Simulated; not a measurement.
# Al2As2N: the cost of one run

Program: an electronic-structure code. Level of theory: DFT PBE+D3(BJ), scalar-relativistic, plane waves, PAW. These are calculated values, not measurements.

2 further runs of the same task are left out: 2 set aside as unsound or not needed.

### Step 1. The starting structure

Symmetry: P3m1, No. 156, trigonal system. The conventional cell has a = 8.076 Å, b = 8.076 Å, c = 18.759 Å, α = 90.00°, β = 90.00°, γ = 120.00°. Al (site symmetry 3m) has 3 As at 2.38 Å in its first shell of neighbours. Al (site symmetry m) is surrounded by 3 As at 2.38 Å. As (site symmetry m) has 3 Al at 2.38 Å in its first shell of neighbours. As (site symmetry 3m) is surrounded by 3 Al at 2.38 Å. N (site symmetry 3m) has 1 N at 1.10 Å in its first shell of neighbours.

As a file:

```xyz
10
Lattice="8.0763 0.0000 0.0000 -4.0382 6.9943 0.0000 0.0000 0.0000 18.7586" Properties=species:S:1:pos:R:3 pbc="T T T"
Al    0.0000    2.3314    4.4586
Al   -2.0191    5.8286    4.4586
Al    4.0382    2.3314    4.4586
Al    2.0191    5.8286    4.4586
As    2.0191    1.1657    4.0000
As    0.0000    4.6629    4.0000
As    6.0572    1.1657    4.0000
As    4.0382    4.6629    4.0000
N     0.0000    2.3314    7.6586
N     0.0000    2.3314    8.7586
```

This is the geometry at the first point of the grid.

### Step 2. Setting up the map

Atoms count from 1 in the order of the input.

N2 is moved over the surface cell at a fixed height above a rigid substrate; the origin of the map has the adsorbate above Al1; the height is held at 3.20 Å.

- position of N9 along the first surface vector, from above Al1: 6 values from 0.000 to 0.833, periodic
- position of N9 along the second surface vector, from above Al1: 6 values from 0.000 to 0.833, periodic

Nothing else is relaxed. Points are written as (first, second).

The two vectors of the plane (Å): (4.038, 0.000, 0.000); (-2.019, 3.497, 0.000).

### Step 3. Grid point (0/6, 0/6) of the map's two axes

A dipole layer in the vacuum cancels the field that periodic copies would set up if the slab's two faces differ.

File input.yaml:

```yaml
crystal:
  lattice:
    - [8.0763276617, 0.0, 0.0]
    - [-4.0381638309, 6.9943049244, 0.0]
    - [0.0, 0.0, 18.758638677]
  atoms:
    - { symbol: Al, position: [0.1666666667, 0.3333333333, 0.2376845545] }
    - { symbol: Al, position: [0.1666666667, 0.8333333333, 0.2376845545] }
    - { symbol: Al, position: [0.6666666667, 0.3333333333, 0.2376845545] }
    - { symbol: Al, position: [0.6666666667, 0.8333333333, 0.2376845545] }
    - { symbol: As, position: [0.3333333333, 0.1666666667, 0.2132350897] }
    - { symbol: As, position: [0.3333333333, 0.6666666667, 0.2132350897] }
    - { symbol: As, position: [0.8333333333, 0.1666666667, 0.2132350897] }
    - { symbol: As, position: [0.8333333333, 0.6666666667, 0.2132350897] }
    - { symbol: "N", position: [0.1666666667, 0.3333333333, 0.4082726262] }
    - { symbol: "N", position: [0.1666666667, 0.3333333333, 0.4669122759] }
basis:
  ecutwfc: 420
kpoints:
  mp_grid: { grid: [6, 6, 1] }
hamiltonian:
  xc: pbe
  pseudopotentials: { kind: paw, paw: { folder: soft_1 } }
  dispersion: d3bj
scf:
  occupations: { method: gaussian, width: 0.05 }
output:
  forces: true
  eigenvalues: true
efield:
  axis: 3
  dipole_correction: true
  ramp_width: 0.04
```

On the command line:

```console
$ dft run input.yaml --threads 1 --pin off --max-ram 3072MiB --backend cpu --events-out ev --progress --plain --runs-dir out
```

**Question.** How long does this run take on 1 thread of Arm Neoverse V2, shared host, and how much memory does it need?

About 34 s, with a peak of 0.95 GiB.
